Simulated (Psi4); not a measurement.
# GeH2S (SMILES [SH][GeH]) at PBE/cc-pVDZ (sweep point 1)

Aim: the vertical singlet–triplet gap of GeH2S at PBE/cc-pVDZ (sweep point 1), from 2 runs. 

The results are computed with Psi4 1.11.

### 1 The structure to begin with

The species is GeH2S (4 atoms), meant as a singlet with charge 0. As SMILES, `[SH][GeH]`. Geometry: relaxed at PBE0-D4/def2-TZVP.

Bond lengths: S1–Ge2 2.225 Å, S1–H3 1.342 Å, Ge2–H4 1.595 Å. Angles: S1–Ge2–H4 93.7°, Ge2–S1–H3 100.2°.

### 2 A single-point energy at PBE/cc-pVDZ (sweep point 1)

File input.in:

```
memory 1600 MB

molecule molecule1 {
  0 1
  S     -0.83771559    -2.27107286     0.51343859
  Ge    -1.59058248     1.39442891    -1.40520035
  H      1.47247460    -1.81810550     1.45735679
  H      1.06051430     2.58117691    -0.60357852
  units au
  symmetry c1
}

set globals {
  basis cc-pVDZ
  reference rks
  puream true
  scf_type pk
  dft_radial_points 99
  dft_spherical_points 590
}

e = energy("pbe")
print_variables()
```

Started as:

```console
$ psi4 -n 1 input.in input.out
```

input.out, shortened:

```text
[...]
  Running in c1 symmetry.
[...]
  Nuclear repulsion =  147.947927365054511
[...]
  Multiplicity = 1
[...]
  Nalpha       = 25
  Nbeta        = 25
[...]
    Number of basis functions: 55
[...]
   @RKS iter   1: -2475.08533419268224   -2.70633e+00   2.06769e-02 DIIS/ADIIS
[...]
   @RKS iter  10: -2475.87806631086551   -1.20785e-08   2.21936e-07 DIIS
[...]
    Orbital Energies [Eh]
    ---------------------
    Doubly Occupied:
       1A   -397.109473     2A    -88.074171     3A    -49.217617
       4A    -43.833912     5A    -43.831911     6A    -43.830532
       7A     -7.687168     8A     -5.999368     9A     -5.709174
      10A     -5.704283    11A     -5.702893    12A     -4.219604
      13A     -4.213363    14A     -4.207768    15A     -1.119049
      16A     -1.117527    17A     -1.113089    18A     -1.110158
      19A     -1.108381    20A     -0.671747    21A     -0.460699
      22A     -0.372730    23A     -0.269956    24A     -0.252969
      25A     -0.219866
[...]
  @RKS Final Energy: -2475.87806631086551
   => Energetics <=
    Nuclear Repulsion Energy =            147.9479273650545110
    One-Electron Energy =               -3739.7910744668602092
    Two-Electron Energy =                1220.8469863526527206
    DFT Exchange-Correlation Energy =    -104.8819055617122729
    Empirical Dispersion Energy =           0.0000000000000000
    VV10 Nonlocal Energy =                  0.0000000000000000
    Total Energy =                      -2475.8780663108655062
[...]
 Multipole Moments:
 ------------------------------------------------------------------------------------
     Multipole            Electronic (a.u.)      Nuclear  (a.u.)        Total (a.u.)
 ------------------------------------------------------------------------------------
 L = 1.  Multiply by 2.5417464519 to convert [e a0] to [Debye]
 Dipole X            :         -3.6070439            3.9383739            0.3313300
 Dipole Y            :          5.6162579           -5.4256735            0.1905844
 Dipole Z            :         -4.1455562            4.2278567            0.0823005
 Magnitude           :                                                    0.3909928
[...]
```

Wall time 14 s (1 thread of Intel Xeon Platinum 8375C at 2.90GHz (Ice Lake), shared host); peak memory 0.8 GiB.

### 3 The triplet

File geh2s.dat:

```
memory 1600 MB

molecule {
  0 3
  S     -0.83771559    -2.27107286     0.51343859
  Ge    -1.59058248     1.39442891    -1.40520035
  H      1.47247460    -1.81810550     1.45735679
  H      1.06051430     2.58117691    -0.60357852
  units bohr
  symmetry c1
}

set {
  reference uks
  puream true
  scf_type pk
  dft_radial_points 99
  dft_spherical_points 590
  maxiter 150
}

energy("pbe/cc-pVDZ")
print_variables()
```

Started as:

```console
$ psi4 geh2s.dat geh2s.out -n 1
```

geh2s.out, shortened:

```text
[...]
  Running in c1 symmetry.
[...]
  Nuclear repulsion =  147.947927365054511
[...]
  Multiplicity = 3
[...]
  Nalpha       = 26
  Nbeta        = 24
[...]
    Number of basis functions: 55
[...]
   @UKS iter   1: -2474.92069751356985   -2.54169e+00   2.02756e-02 DIIS/ADIIS
[...]
   @UKS iter  11: -2475.79335384273554   -6.10771e-09   5.68458e-07 DIIS
[...]
   @S^2 Observed:                2.002002285E+00
[...]
    Orbital Energies [Eh]
    ---------------------
    Alpha Occupied:
       1A   -397.125090     2A    -88.066853     3A    -49.232811
       4A    -43.848168     5A    -43.847340     6A    -43.847231
       7A     -7.679967     8A     -6.016019     9A     -5.703509
      10A     -5.698409    11A     -5.693163    12A     -4.233055
      13A     -4.230239    14A     -4.228124    15A     -1.134939
      16A     -1.133347    17A     -1.131097    18A     -1.129245
      19A     -1.128685    20A     -0.672645    21A     -0.483815
      22A     -0.380592    23A     -0.279773    24A     -0.269856
      25A     -0.248847    26A     -0.141453
    Alpha Virtual:
[...]
  @UKS Final Energy: -2475.79335384273554
   => Energetics <=
    Nuclear Repulsion Energy =            147.9479273650545110
    One-Electron Energy =               -3739.3200163305809838
    Two-Electron Energy =                1220.4590505346222926
    DFT Exchange-Correlation Energy =    -104.8803154118314040
    Empirical Dispersion Energy =           0.0000000000000000
    VV10 Nonlocal Energy =                  0.0000000000000000
    Total Energy =                      -2475.7933538427355415
[...]
 Multipole Moments:
 ------------------------------------------------------------------------------------
     Multipole            Electronic (a.u.)      Nuclear  (a.u.)        Total (a.u.)
 ------------------------------------------------------------------------------------
 L = 1.  Multiply by 2.5417464519 to convert [e a0] to [Debye]
 Dipole X            :         -3.7212552            3.9383739            0.2171187
 Dipole Y            :          5.8283008           -5.4256735            0.4026272
 Dipole Z            :         -4.2912501            4.2278567           -0.0633933
 Magnitude           :                                                    0.4618094
[...]
```

It took 17 s on 1 thread of Intel Xeon Platinum 8375C at 2.90GHz (Ice Lake), shared host; peak memory 0.8 GiB.

### 4 Results

At PBE/cc-pVDZ (sweep point 1):

| quantity | value |
| --- | --- |
| singlet: total energy | -2475.87807 Eh |
| singlet: dipole moment | 0.99 D |
| singlet: HOMO energy | -5.98 eV |
| singlet: LUMO energy | -3.28 eV |
| singlet: HOMO–LUMO gap | 2.71 eV |
| triplet: total energy | -2475.79335 Eh |
| triplet: dipole moment | 1.17 D |
| triplet: HOMO energy (highest over α and β) | -3.85 eV |
| triplet: ⟨S²⟩ | 2.002 |
| vertical energy of the triplet above the singlet | 2.305 eV |

In words: At this shape the triplet lies 2.31 eV (53 kcal/mol) above the singlet.
